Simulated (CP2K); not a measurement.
**AM1 run of C2H3Ge (SMILES C#[C][GeH2])**

Aim: the vertical doublet–quartet gap of C2H3Ge at AM1, from 2 runs. 

Program for the calculation: CP2K 2026.2.

4 further runs of the same task are left out: 1 that didn't finish, 3 set aside as unsound or not needed.

### 1 The molecule

C2H3Ge has 6 atoms, charge 0, and is taken as a doublet. As SMILES, `C#[C][GeH2]`. Geometry: a GFN2-xTB relaxation, a rough one for these elements and not checked as a minimum.

Bond lengths: C1–C2 1.207 Å, C2–Ge3 1.912 Å, C1–H4 1.054 Å, Ge3–H5 1.551 Å, Ge3–H6 1.551 Å. Angles: C1–C2–Ge3 173.6°, C2–C1–H4 176.4°, C2–Ge3–H5 102.8°, C2–Ge3–H6 102.8°, H5–Ge3–H6 103.4°.

### 2 Energy and gradient at AM1

qs.inp

```
&GLOBAL
   PROJECT qs
   RUN_TYPE ENERGY_FORCE
   PRINT_LEVEL MEDIUM
&END GLOBAL

&FORCE_EVAL
   METHOD Quickstep
   &DFT
      MULTIPLICITY 2
      SPIN_POLARIZED T
      &QS
         METHOD AM1
         EPS_DEFAULT 1.0E-10
         &SE
            &COULOMB
               CUTOFF [angstrom] 50
               RC_RANGE [angstrom] 0
            &END COULOMB
            &EXCHANGE
               CUTOFF [angstrom] 50
               RC_RANGE [angstrom] 0
            &END EXCHANGE
         &END SE
      &END QS
      # no periodic images
      &POISSON
         PERIODIC NONE
         POISSON_SOLVER ANALYTIC
      &END POISSON
      &SCF
         SCF_GUESS ATOMIC
         EPS_SCF 1.0E-06
         MAX_SCF 150
         ADDED_MOS 8
         &DIAGONALIZATION
            ALGORITHM STANDARD
         &END DIAGONALIZATION
         &MIXING
            METHOD DIRECT_P_MIXING
            ALPHA 0.4
         &END MIXING
      &END SCF
      &PRINT
         &MOMENTS
            PERIODIC F
            REFERENCE COM
            MAX_MOMENT 1
         &END MOMENTS
         &MO ON
            ENERGIES T
            OCCUPATION_NUMBERS T
            NDIGITS 6
            &EACH
               QS_SCF 0
            &END EACH
            ADD_LAST NUMERIC
         &END MO
         &HIRSHFELD OFF
         &END HIRSHFELD
      &END PRINT
   &END DFT
   &SUBSYS
      # vacuum box
      &CELL
         ABC 14.1 16.4 14.4
         PERIODIC NONE
      &END CELL
      &COORD
         C     -0.590780    -1.628710    -0.117990
         C     -0.063930    -0.549080    -0.003790
         Ge     0.950050     1.056040     0.225510
         H     -1.106830    -2.540660    -0.231450
         H      0.715780     1.803580    -1.113050
         H      0.095710     1.858820     1.240770
      &END COORD
      &TOPOLOGY
         &CENTER_COORDINATES
         &END CENTER_COORDINATES
      &END TOPOLOGY
   &END SUBSYS
   &PRINT
      &FORCES ON
      &END FORCES
   &END PRINT
&END FORCE_EVAL
```

Started as:

```sh
$ OMP_NUM_THREADS=1 cp2k.psmp -i qs.inp > qs.out 2>&1
```

Standard output:

```text
CP2K| version string:                                       CP2K version 2026.2
[...]
 GLOBAL| Method name                                                        CP2K
[...]
 GLOBAL| Run type                                                   ENERGY_FORCE
[...]
 *** WARNING in qs_environment.F:2210 :: More added MOs requested than     ***
 *** available. The full set of unoccupied MOs will be used. Use           ***
 *** 'ADDED_MOS -1' to always use all available MOs and to get rid of this ***
[...]
                             - Atoms:                                          6
[...]
                             - Spherical basis functions:                     15
[...]
 Number of electrons:                                                          8
[...]
     1 P_Mix/Diag. 0.40E+00    0.0     0.48640054       -10.1137699344 -1.01E+01
[...]
    28 DIIS/Diag.  0.13E-06    0.0     0.00000071       -13.8270961403 -3.04E-13
  *** SCF run converged in    28 steps ***
  Core-core repulsion energy [eV]:                            536.08242484385551
  Core Hamiltonian energy [eV]:                              -568.97485776992551
  Two-electron integral energy [eV]:                         -686.72397553923713
  Electronic energy [eV]:                                    -912.33684553954413
  Total energy [eV]:                                         -376.25442069568851
  Atomic reference energy [eV]:                               380.00948853482180
  Heat of formation [kcal/mol]:                                86.59392837717884
[...]
 SE_DIPOLE| Moment [Debye]         -0.73131003      -0.35964723      -0.18520519
 SE_DIPOLE| Derivative [a.u.]       0.00000000       0.00000000       0.00000000
 ENERGY| Total FORCE_EVAL ( QS ) energy [hartree]            -13.827096140317900
 FORCES| Atomic forces [hartree/bohr]
 FORCES|   Atom     x               y               z               |f|
 FORCES|      1  3.88317739E-03  2.02795967E-02  6.78717662E-04   2.06591811E-02
 FORCES|      2  1.35520893E-02 -6.82244695E-03  3.65151135E-03   1.56057182E-02
 FORCES|      3 -3.17209187E-02 -7.66601910E-03 -8.19253217E-03   3.36467252E-02
 FORCES|      4 -1.87222877E-03 -5.46283626E-03 -4.24729275E-04   5.79035539E-03
 FORCES|      5  8.48013947E-03 -2.07867224E-04  6.37369731E-04   8.50659829E-03
 FORCES|      6  7.67774136E-03 -1.20427141E-04  3.64966270E-03   8.50189702E-03
 FORCES| Sum    -1.38777878E-17 -8.32667268E-17 -1.38777878E-17
 FORCES| Total atomic force                                       8.55484295E-17
[...]
```

Wall time 0.53 s (1 thread of Arm Neoverse N1, shared host); peak memory 0.14 GiB.

### 3 The quartet, same level

qs.inp

```
&GLOBAL
    PROJECT_NAME qs
    RUN_TYPE ENERGY_FORCE
    PRINT_LEVEL MEDIUM
&END GLOBAL

&FORCE_EVAL
    METHOD Quickstep
    &DFT
        CHARGE 0
        MULTIPLICITY 4
        UNRESTRICTED_KOHN_SHAM T
        &QS
            METHOD AM1
            EPS_DEFAULT 1.0E-10
            &SE
                &COULOMB
                    CUTOFF [angstrom] 50
                    RC_RANGE [angstrom] 0
                &END COULOMB
                &EXCHANGE
                    CUTOFF [angstrom] 50
                    RC_RANGE [angstrom] 0
                &END EXCHANGE
            &END SE
        &END QS
        &POISSON
            PERIODIC NONE
            POISSON_SOLVER ANALYTIC
        &END POISSON
        &SCF
            SCF_GUESS ATOMIC
            EPS_SCF 1.0E-06
            MAX_SCF 150
            &DIAGONALIZATION
                ALGORITHM STANDARD
            &END DIAGONALIZATION
            &MIXING
                METHOD DIRECT_P_MIXING
                ALPHA 0.4
            &END MIXING
        &END SCF
        &PRINT
            &MOMENTS
                PERIODIC F
                REFERENCE COM
                MAX_MOMENT 1
            &END MOMENTS
            &MO ON
                ENERGIES T
                OCCUPATION_NUMBERS T
                NDIGITS 6
                &EACH
                    QS_SCF 0
                &END EACH
                ADD_LAST NUMERIC
            &END MO
            &HIRSHFELD OFF
            &END HIRSHFELD
        &END PRINT
    &END DFT
    &SUBSYS
        &CELL
            ABC [angstrom] 14.1 16.4 14.4
            PERIODIC NONE
        &END CELL
        &COORD
            C     -0.590780    -1.628710    -0.117990
            C     -0.063930    -0.549080    -0.003790
            Ge     0.950050     1.056040     0.225510
            H     -1.106830    -2.540660    -0.231450
            H      0.715780     1.803580    -1.113050
            H      0.095710     1.858820     1.240770
        &END COORD
        &TOPOLOGY
            &CENTER_COORDINATES
            &END CENTER_COORDINATES
        &END TOPOLOGY
    &END SUBSYS
    &PRINT
        &FORCES ON
        &END FORCES
    &END PRINT
&END FORCE_EVAL
```

Started as:

```sh
$ OMP_NUM_THREADS=1 cp2k.psmp -i qs.inp -o qs.out
```

Standard output:

```text
CP2K| version string:                                       CP2K version 2026.2
[...]
 GLOBAL| Method name                                                        CP2K
[...]
 GLOBAL| Run type                                                   ENERGY_FORCE
[...]
                             - Atoms:                                          6
[...]
                             - Spherical basis functions:                     15
[...]
 Number of electrons:                                                          9
[...]
     1 P_Mix/Diag. 0.40E+00    0.0     0.48660653       -10.1137699344 -1.01E+01
[...]
    81 DIIS/Diag.  0.76E-06    0.0     0.00000071       -13.6537624829 -2.47E-11
  *** SCF run converged in    81 steps ***
  Core-core repulsion energy [eV]:                            536.08242484385551
  Core Hamiltonian energy [eV]:                              -568.29503927307735
  Two-electron integral energy [eV]:                         -678.65031515866622
  Electronic energy [eV]:                                    -907.62019685241046
  Total energy [eV]:                                         -371.53777200855495
  Atomic reference energy [eV]:                               380.00948853482180
  Heat of formation [kcal/mol]:                               195.36243965079473
[...]
 SE_DIPOLE| Moment [Debye]          0.78067421       0.29991965       0.19867853
 SE_DIPOLE| Derivative [a.u.]       0.00000000       0.00000000       0.00000000
 ENERGY| Total FORCE_EVAL ( QS ) energy [hartree]            -13.653762482912345
 FORCES| Atomic forces [hartree/bohr]
 FORCES|   Atom     x               y               z               |f|
 FORCES|      1 -2.11638053E-02 -3.46716922E-02 -4.66416150E-03   4.08874956E-02
 FORCES|      2  1.69362668E-02  4.34824939E-02  3.39456959E-03   4.67876855E-02
 FORCES|      3  2.62983520E-02 -1.56994960E-02  7.26827498E-03   3.14786485E-02
 FORCES|      4 -1.35634218E-03 -8.51518220E-03 -2.16241681E-04   8.62523927E-03
 FORCES|      5 -7.02282650E-03  7.39325747E-03 -1.55205242E-02   1.85705956E-02
 FORCES|      6 -1.36916448E-02  8.01061893E-03  9.73808281E-03   1.86134739E-02
 FORCES| Sum     1.38777878E-17 -8.32667268E-17 -6.93889390E-18
 FORCES| Total atomic force                                       8.46999943E-17
[...]
```

Run time: 0.67 s. Hardware: 1 thread of Arm Neoverse N1, shared host; peak memory 0.14 GiB.

### 4 What came out

Level: AM1.

| quantity | value |
| --- | --- |
| doublet: total energy | -13.82710 Eh |
| doublet: dipole moment | 0.84 D |
| doublet: HOMO energy (highest over α and β) | -9.09 eV |
| doublet: LUMO energy (lowest over α and β) | -1.51 eV |
| doublet: heat of formation at this unrelaxed shape | 86.6 kcal/mol |
| doublet: largest force on an atom | 1.730 eV/Å |
| quartet: total energy | -13.65376 Eh |
| quartet: dipole moment | 0.86 D |
| quartet: HOMO energy (highest over α and β) | -6.21 eV |
| quartet: heat of formation at this unrelaxed shape | 195.4 kcal/mol |
| quartet: largest force on an atom | 2.406 eV/Å |
| vertical energy of the quartet above the doublet | 4.717 eV |

What this shows: At this shape the quartet lies 4.72 eV (455 kJ/mol) above the doublet. The largest force (doublet) is 1.73 eV/Å: the shape isn't a stationary point for this species at this level.
